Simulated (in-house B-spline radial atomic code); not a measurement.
# Lv⁹⁺: ionisation energy by several methods

How far do functionals differ on the ionisation energy of Lv⁹⁺? Each run solves Lv⁹⁺ and then the next ion ([Rn] 5f14 6d5 7s1).

The numbers are computed with in-house B-spline radial atomic code version 1 (non-relativistic, several functionals, spin-polarised, exact exchange averaged over the configuration; spherical all-electron atom at the radial basis limit), except any that are marked as measured or tabulated.

### 1 Starting point

* element: livermorium (Z = 116)
* charge: +9
* electrons: 107
* configuration: [Rn] 5f14 6d5 7s2
* nucleus: point

The outer shells:

[Rn] 5f14 6d5 7s2
```
[Rn] core
5f [↑↓][↑↓][↑↓][↑↓][↑↓][↑↓][↑↓]
6d [↑ ][↑ ][↑ ][↑ ][↑ ]
7s [↑↓]
```

Where spins are not typed, each open shell is filled with up spins first.

The configuration is taken from the isoelectronic series, and need not be the lowest at this charge.

### 2 LC-ωPBE, a range-separated hybrid

Input settings:

```ini
Z = 116
electrons = 107.0
configuration = [Rn] 5f14 6d5 7s2
hamiltonian = nr
method = lc_wpbe
spin_polarised = True
exact_exchange = averaged over the configuration
```

On the command line:

```console
$ python run_scf.py task.json out
```

task.json lists these runs, among others, and the program works through them in turn.

The program writes no log. Results of the run, from its result record (rounded, main fields):

```text
{
  "status": "converged",
  "scf [iteration, energy, orbital gradient]": [
    [1, -44410.1365754, 1.67],
    [2, -44442.1296763, 1.2],
    [3, -44467.8827672, 0.241],
    [4, -44468.7687689, 0.0774],
    [5, -44468.8097541, 0.0215],
    [6, -44468.8173791, 0.00687],
    [7, -44468.8180441, 0.000508],
    [8, -44468.8180455, 0.000104],
    [9, -44468.8180455, 7.55e-06],
    [10, -44468.8180455, 5.38e-07]
  ],
  "energy [hartree]": {"total": -44468.8180455, "kinetic": 44461.9953503, "nuclear": -104766.969361, "coulomb": 16464.4862048, "exact_exchange": -23.741836987, "xc": -604.588402525},
  "orbitals [hartree, bohr; first row names the columns]": [
    ["name", "occ", "eps", "<r>", "<r^2>", "<1/r>", "r_max", "density_at_nucleus", "spin_orbit_zeta"],
    ["1s up", 1.0, -5979.2273, 0.013015, 0.0002262, 115.44, 0.0086488, 492190.0, "-"],
    ["1s down", 1.0, -5979.2272, 0.013015, 0.0002262, 115.44, 0.0086488, 492190.0, "-"],
    ["2s up", 1.0, -1091.8778, 0.054025, 0.0034156, 27.637, 0.04651, 56361.0, "-"],
    ["2s down", 1.0, -1091.8602, 0.054025, 0.0034156, 27.637, 0.04651, 56361.0, "-"],
    ["2p up", 3.0, -1064.3663, 0.045441, 0.0024934, 27.694, 0.0359, "-", 175.61],
    ["2p down", 3.0, -1064.3527, 0.045441, 0.0024933, 27.694, 0.0359, "-", 175.61],
    ["3s up", 1.0, -301.9317, 0.1322, 0.019885, 11.106, 0.12397, 13602.0, "-"],
    ["3s down", 1.0, -301.92444, 0.1322, 0.019884, 11.106, 0.12397, 13603.0, "-"],
    ["3p up", 3.0, -287.79071, 0.12469, 0.017945, 11.085, 0.11561, "-", 41.607],
    ["3p down", 3.0, -287.78409, 0.12469, 0.017944, 11.085, 0.11561, "-", 41.608],
    ["3d up", 5.0, -261.37775, 0.1071, 0.013303, 11.064, 0.089283, "-", 7.2337],
    ["3d down", 5.0, -261.36694, 0.1071, 0.013303, 11.064, 0.089285, "-", 7.2335],
    ["4s up", 1.0, -90.981405, 0.27124, 0.082625, 5.2636, 0.26255, 4018.9, "-"],
    ["4s down", 1.0, -90.972227, 0.27123, 0.082613, 5.2638, 0.26255, 4019.0, "-"],
    ["4p up", 3.0, -83.938161, 0.26785, 0.08113, 5.2007, 0.25783, "-", 11.977],
    ["4p down", 3.0, -83.928032, 0.26784, 0.081118, 5.2008, 0.25784, "-", 11.977],
    ["4d up", 5.0, -70.688402, 0.25845, 0.076447, 5.0823, 0.24368, "-", 1.957],
    ["4d down", 5.0, -70.675593, 0.25844, 0.076439, 5.0824, 0.24369, "-", 1.957],
    ["5s up", 1.0, -27.196703, 0.52399, 0.30607, 2.6325, 0.50905, 1215.7, "-"],
    ["5s down", 1.0, -27.176914, 0.52402, 0.30604, 2.6315, 0.5092, 1214.3, "-"],
    ["5p up", 3.0, -24.042088, 0.5343, 0.31946, 2.5544, 0.51536, "-", 3.4826],
    ["5p down", 3.0, -24.022008, 0.53424, 0.3193, 2.5538, 0.51552, "-", 3.4793],
    ["4f up", 7.0, -51.977462, 0.23658, 0.064146, 4.9142, 0.19866, "-", 0.47689],
    ["4f down", 7.0, -51.965155, 0.23657, 0.064136, 4.9144, 0.19866, "-", 0.47693],
    ["5d up", 5.0, -18.272148, 0.55786, 0.35124, 2.3904, 0.52777, "-", 0.51584],
    ["5d down", 5.0, -18.249929, 0.55759, 0.35075, 2.3906, 0.52799, "-", 0.51564],
    ["6s up", 1.0, -8.9746986, 1.0363, 1.1878, 1.2686, 0.99341, 309.64, "-"],
    ["6s down", 1.0, -8.8185275, 1.0322, 1.1799, 1.2774, 0.98813, 315.82, "-"],
    ["6p up", 3.0, -7.8051158, 1.0942, 1.3273, 1.1937, 1.0394, "-", 0.82667],
    ["6p down", 3.0, -7.6146652, 1.09, 1.3189, 1.2021, 1.0333, "-", 0.8442],
    ["5f up", 7.0, -10.742467, 0.61317, 0.43185, 2.0947, 0.54987, "-", 0.099476],
    ["5f down", 7.0, -10.71018, 0.61099, 0.42826, 2.1002, 0.54992, "-", 0.099966],
    ["6d up", 5.0, -5.7827139, 1.2351, 1.6983, 1.0447, 1.1525, "-", 0.10495],
    ["7s up", 1.0, -4.0289953, 1.9354, 4.1318, 0.669, 1.8979, 94.024, "-"],
    ["7s down", 1.0, -3.9670755, 1.9607, 4.2339, 0.65706, 1.9171, 89.658, "-"]
  ],
  "sum_r [bohr^k]": {"-1": 903.1635, "1": 47.62958, "2": 41.84},
  "density_at_nucleus [bohr^-3]": 1135575.0,
  "spin_density_at_nucleus [bohr^-3]": -1.671753,
  "mass_velocity [hartree]": -15879.6,
  "darwin [hartree]": 11018.55,
  "radius_at_0.001 [bohr]": 3.22,
  "radius_enclosing_fraction [bohr]": {"0.5": 0.2909, "0.9": 1.033, "0.99": 2.052},
  "slater [hartree]": {
    "F0(6d up,6d up)": 0.72695,
    "F2(6d up,6d up)": 0.4005,
    "F4(6d up,6d up)": 0.27728,
    "F0(6d up,7s up)": 0.53665,
    "G2(6d up,7s up)": 0.077481,
    "F0(6d up,7s down)": 0.53096,
    "F0(7s up,7s up)": 0.46319,
    "F0(7s up,7s down)": 0.46027,
    "F0(7s down,7s down)": 0.45744
  },
  "ionisation_energy [hartree]": 3.99536536
}
```

It took 3.2 s on 1 thread, shared host.

The run also solves the next ion with the same method; the record keeps the difference, ionisation_energy. radius_at_0.001 is where the density falls to 0.001 electrons per bohr³.

Radial density 4πr²n(r) and radial functions P(r) = rR(r):

```
r (bohr)      4πr²n    6d up  7s down
 0.00131      18.07   0.0000   0.0376
 0.00206      37.56   0.0001   0.0540
 0.00323      70.48   0.0005   0.0728
 0.00507      114.0   0.0017   0.0887
 0.00795      147.8   0.0058   0.0881
  0.0125      148.4   0.0188   0.0492
  0.0196      148.9   0.0552  -0.0406
  0.0307      204.8   0.1376  -0.1360
  0.0482      217.3   0.2629  -0.0976
  0.0757      210.5   0.2957   0.1280
   0.119      214.6  -0.0149   0.1477
   0.186      179.2  -0.4125  -0.2285
   0.293      122.2   0.0142  -0.0152
   0.459      85.42   0.6046   0.3499
   0.721      45.27  -0.2634  -0.4113
    1.13      19.53  -1.0945  -0.1339
    1.78      4.330  -0.5723   0.8840
    2.79     0.4529  -0.0708   0.4679
    4.37   0.002287  -0.0012   0.0352
    6.86  3.305e-08   0.0000   0.0001
```

On the record's full grid the radial density has clear maxima near r = 0.0100, 0.038, 0.095, 0.46 bohr.

X-ray form factor of the spherical density:

```
sinθ/λ (1/Å)  f (electrons)
           0        107.000
         0.1        104.059
         0.2         96.667
         0.3         87.591
         0.4         78.754
         0.6         64.051
         0.8         53.200
           1         45.071
         1.4         34.276
         1.8         27.569
         2.5         18.637
           4         10.724
           6          6.168
```

### 3 HSE06, a range-separated hybrid

Settings: those of step 2 with these lines changed.

```diff
@@ -4,3 +4,3 @@
 hamiltonian = nr
-method = lc_wpbe
+method = hse06
 spin_polarised = True
```

Main fields:

```text
{
  "status": "converged",
  "iterations": 10,
  "energy [hartree]": {"total": -44469.5090645, "kinetic": 44462.8924847, "nuclear": -104767.69883, "coulomb": 16464.3361446, "exact_exchange": -154.389400066, "xc": -474.649463889},
  "orbitals [hartree, bohr; first row names the columns]": [
    ["name", "occ", "eps", "<r>"],
    ["1s up", 1.0, -5987.0138, 0.013015],
    ["1s down", 1.0, -5987.0134, 0.013015],
    ["2s up", 1.0, -1095.2026, 0.054021],
    ["2s down", 1.0, -1095.181, 0.054021],
    ["2p up", 3.0, -1067.3757, 0.045446],
    ["2p down", 3.0, -1067.3569, 0.045446],
    ["3s up", 1.0, -303.5681, 0.13218],
    ["3s down", 1.0, -303.55808, 0.13217],
    ["3p up", 3.0, -289.27386, 0.1247],
    ["3p down", 3.0, -289.26487, 0.12469],
    ["3d up", 5.0, -262.65193, 0.10713],
    ["3d down", 5.0, -262.63737, 0.10713],
    ["4s up", 1.0, -91.76954, 0.27103],
    ["4s down", 1.0, -91.757386, 0.27101],
    ["4p up", 3.0, -84.632728, 0.26769],
    ["4p down", 3.0, -84.619213, 0.26767],
    ["4d up", 5.0, -71.235428, 0.25832],
    ["4d down", 5.0, -71.215953, 0.25832],
    ["5s up", 1.0, -27.506809, 0.52366],
    ["5s down", 1.0, -27.478039, 0.52372],
    ["5p up", 3.0, -24.29146, 0.53408],
    ["5p down", 3.0, -24.261251, 0.53408],
    ["4f up", 7.0, -52.324114, 0.23646],
    ["4f down", 7.0, -52.309795, 0.23644],
    ["5d up", 5.0, -18.41258, 0.55769],
    ["5d down", 5.0, -18.375864, 0.55761],
    ["6s up", 1.0, -8.9557725, 1.0366],
    ["6s down", 1.0, -8.7457149, 1.0322],
    ["6p up", 3.0, -7.7459173, 1.0934],
    ["6p down", 3.0, -7.5065786, 1.0909],
    ["5f up", 7.0, -10.716852, 0.61318],
    ["5f down", 7.0, -10.678643, 0.61085],
    ["6d up", 5.0, -5.673915, 1.2361],
    ["7s up", 1.0, -3.9094071, 1.944],
    ["7s down", 1.0, -3.8450986, 1.9675]
  ],
  "sum_r [bohr^k]": {"-1": 903.1698, "1": 47.64263, "2": 41.89399},
  "ionisation_energy [hartree]": 3.99725443
}
```

Wall time 2.2 s (1 thread, shared host).

### 4 r2SCAN0, a global hybrid

Settings: those of step 3 with these lines changed.

```diff
@@ -4,3 +4,3 @@
 hamiltonian = nr
-method = hse06
+method = r2scan0
 spin_polarised = True
```

Main fields:

```text
{
  "status": "converged",
  "iterations": 9,
  "energy [hartree]": {"total": -44470.6608534, "kinetic": 44464.0450627, "nuclear": -104767.131495, "coulomb": 16462.6291616, "exact_exchange": -156.052582968, "xc": -474.15099969},
  "orbitals [hartree, bohr; first row names the columns]": [
    ["name", "occ", "eps", "<r>"],
    ["1s up", 1.0, -5990.585, 0.013017],
    ["1s down", 1.0, -5990.5848, 0.013017],
    ["2s up", 1.0, -1097.0393, 0.054022],
    ["2s down", 1.0, -1097.0104, 0.054022],
    ["2p up", 3.0, -1068.9692, 0.045452],
    ["2p down", 3.0, -1068.9456, 0.045452],
    ["3s up", 1.0, -304.51106, 0.13216],
    ["3s down", 1.0, -304.501, 0.13215],
    ["3p up", 3.0, -290.1127, 0.1247],
    ["3p down", 3.0, -290.10364, 0.1247],
    ["3d up", 5.0, -263.29553, 0.10716],
    ["3d down", 5.0, -263.27806, 0.10717],
    ["4s up", 1.0, -92.265402, 0.27077],
    ["4s down", 1.0, -92.255592, 0.27074],
    ["4p up", 3.0, -85.065162, 0.2675],
    ["4p down", 3.0, -85.052591, 0.26748],
    ["4d up", 5.0, -71.556812, 0.25826],
    ["4d down", 5.0, -71.53539, 0.25826],
    ["5s up", 1.0, -27.784851, 0.52355],
    ["5s down", 1.0, -27.752286, 0.5238],
    ["5p up", 3.0, -24.52632, 0.53405],
    ["5p down", 3.0, -24.492434, 0.53425],
    ["4f up", 7.0, -52.530089, 0.23649],
    ["4f down", 7.0, -52.512755, 0.23647],
    ["5d up", 5.0, -18.57178, 0.55783],
    ["5d down", 5.0, -18.531046, 0.55793],
    ["6s up", 1.0, -9.0516358, 1.0386],
    ["6s down", 1.0, -8.8105309, 1.0314],
    ["6p up", 3.0, -7.8242791, 1.0953],
    ["6p down", 3.0, -7.5504485, 1.0898],
    ["5f up", 7.0, -10.791027, 0.61337],
    ["5f down", 7.0, -10.748184, 0.61109],
    ["6d up", 5.0, -5.7179697, 1.2369],
    ["7s up", 1.0, -3.9127786, 1.9426],
    ["7s down", 1.0, -3.8583329, 1.9792]
  ],
  "sum_r [bohr^k]": {"-1": 903.1649, "1": 47.66397, "2": 41.96198},
  "ionisation_energy [hartree]": 3.96863572
}
```

It took 0.66 s on 1 thread, shared host.

Meta-GGA runs start from a PBE run whose iterations are not counted.

### 5 BHandHLYP, a global hybrid

Settings: those of step 4 with these lines changed.

```diff
@@ -4,3 +4,3 @@
 hamiltonian = nr
-method = r2scan0
+method = bhandhlyp
 spin_polarised = True
```

Main fields:

```text
{
  "status": "converged",
  "iterations": 10,
  "energy [hartree]": {"total": -44470.8498084, "kinetic": 44465.3816635, "nuclear": -104769.721617, "coulomb": 16463.8864542, "exact_exchange": -312.108619465, "xc": -318.287689175},
  "orbitals [hartree, bohr; first row names the columns]": [
    ["name", "occ", "eps", "<r>"],
    ["1s up", 1.0, -5995.2639, 0.013016],
    ["1s down", 1.0, -5995.2631, 0.013016],
    ["2s up", 1.0, -1098.8247, 0.054018],
    ["2s down", 1.0, -1098.799, 0.054018],
    ["2p up", 3.0, -1070.7281, 0.04545],
    ["2p down", 3.0, -1070.7039, 0.045449],
    ["3s up", 1.0, -305.45652, 0.13215],
    ["3s down", 1.0, -305.44362, 0.13215],
    ["3p up", 3.0, -291.02109, 0.12469],
    ["3p down", 3.0, -291.00961, 0.12469],
    ["3d up", 5.0, -264.19095, 0.10715],
    ["3d down", 5.0, -264.17266, 0.10715],
    ["4s up", 1.0, -92.797295, 0.27087],
    ["4s down", 1.0, -92.781808, 0.27084],
    ["4p up", 3.0, -85.570868, 0.26756],
    ["4p down", 3.0, -85.553629, 0.26754],
    ["4d up", 5.0, -72.026469, 0.25821],
    ["4d down", 5.0, -72.000076, 0.25823],
    ["5s up", 1.0, -28.052197, 0.5234],
    ["5s down", 1.0, -28.013574, 0.52348],
    ["5p up", 3.0, -24.778573, 0.53393],
    ["5p down", 3.0, -24.737271, 0.53398],
    ["4f up", 7.0, -52.912108, 0.23634],
    ["4f down", 7.0, -52.895687, 0.23633],
    ["5d up", 5.0, -18.793164, 0.55762],
    ["5d down", 5.0, -18.74106, 0.55781],
    ["6s up", 1.0, -9.1863103, 1.0369],
    ["6s down", 1.0, -8.9299514, 1.0323],
    ["6p up", 3.0, -7.9334207, 1.0943],
    ["6p down", 3.0, -7.6267195, 1.0918],
    ["5f up", 7.0, -10.924286, 0.61332],
    ["5f down", 7.0, -10.879266, 0.61077],
    ["6d up", 5.0, -5.7777077, 1.2359],
    ["7s up", 1.0, -3.9528988, 1.9547],
    ["7s down", 1.0, -3.8966825, 1.9791]
  ],
  "sum_r [bohr^k]": {"-1": 903.1873, "1": 47.66583, "2": 41.9904},
  "ionisation_energy [hartree]": 4.0013606
}
```

It took 0.51 s on 1 thread, shared host.

### 6 B3LYP, a global hybrid

Settings: those of step 5 with these lines changed.

```diff
@@ -4,3 +4,3 @@
 hamiltonian = nr
-method = bhandhlyp
+method = b3lyp
 spin_polarised = True
```

Main fields:

```text
{
  "status": "converged",
  "iterations": 9,
  "energy [hartree]": {"total": -44470.8616881, "kinetic": 44464.2652707, "nuclear": -104769.222982, "coulomb": 16464.4814055, "exact_exchange": -124.834210461, "xc": -505.55117181},
  "orbitals [hartree, bohr; first row names the columns]": [
    ["name", "occ", "eps", "<r>"],
    ["1s up", 1.0, -5985.4875, 0.013016],
    ["1s down", 1.0, -5985.4869, 0.013016],
    ["2s up", 1.0, -1094.5446, 0.054023],
    ["2s down", 1.0, -1094.5241, 0.054023],
    ["2p up", 3.0, -1066.8649, 0.045443],
    ["2p down", 3.0, -1066.8471, 0.045443],
    ["3s up", 1.0, -303.21256, 0.13218],
    ["3s down", 1.0, -303.20279, 0.13218],
    ["3p up", 3.0, -288.97198, 0.12469],
    ["3p down", 3.0, -288.96314, 0.12469],
    ["3d up", 5.0, -262.39456, 0.10712],
    ["3d down", 5.0, -262.38078, 0.10712],
    ["4s up", 1.0, -91.57126, 0.27115],
    ["4s down", 1.0, -91.559066, 0.27113],
    ["4p up", 3.0, -84.461168, 0.26777],
    ["4p down", 3.0, -84.447818, 0.26776],
    ["4d up", 5.0, -71.095556, 0.25838],
    ["4d down", 5.0, -71.077182, 0.25838],
    ["5s up", 1.0, -27.394977, 0.52379],
    ["5s down", 1.0, -27.366339, 0.52381],
    ["5p up", 3.0, -24.196053, 0.53417],
    ["5p down", 3.0, -24.166075, 0.53413],
    ["4f up", 7.0, -52.223592, 0.2365],
    ["4f down", 7.0, -52.209547, 0.23649],
    ["5d up", 5.0, -18.343447, 0.55777],
    ["5d down", 5.0, -18.307741, 0.55763],
    ["6s up", 1.0, -8.920023, 1.0359],
    ["6s down", 1.0, -8.7355965, 1.0321],
    ["6p up", 3.0, -7.7181748, 1.0928],
    ["6p down", 3.0, -7.5096578, 1.0906],
    ["5f up", 7.0, -10.68752, 0.61317],
    ["5f down", 7.0, -10.64948, 0.61109],
    ["6d up", 5.0, -5.6620189, 1.2366],
    ["7s up", 1.0, -3.9203486, 1.9452],
    ["7s down", 1.0, -3.8644435, 1.9685]
  ],
  "sum_r [bohr^k]": {"-1": 903.183, "1": 47.64852, "2": 41.91827},
  "ionisation_energy [hartree]": 4.0245065
}
```

Run time: 0.49 s. Hardware: 1 thread, shared host.

### 7 Results

| method | rung | total energy (hartree) | ΔSCF (eV) | −ε highest (eV) |
| --- | --- | --- | --- | --- |
| r2SCAN0 | global hybrid | -44470.6609 | 107.99 | 104.99 (7s down) |
| BHandHLYP | global hybrid | -44470.8498 | 108.88 | 106.03 (7s down) |
| B3LYP | global hybrid | -44470.8617 | 109.51 | 105.16 (7s down) |
| LC-ωPBE | range-separated hybrid | -44468.8180 | 108.72 | 107.95 (7s down) |
| HSE06 | range-separated hybrid | -44469.5091 | 108.77 | 104.63 (7s down) |

**Reading.** For the ionisation energy the methods span 1.52 eV, from r2SCAN0 (107.99 eV) to B3LYP (109.51 eV), which is 1.4 % of the mean. No tabulated value is at hand. Relativistic terms that a run leaves out are large in so heavy an atom.

What each method cost (CPU seconds, one thread, shared host; runs marked * also made radial tables):

| method | CPU time |
| --- | --- |
| B3LYP | 0.49 s |
| BHandHLYP | 0.51 s |
| r2SCAN0 | 0.66 s |
| HSE06* | 2.2 s |
| LC-ωPBE* | 3.2 s |
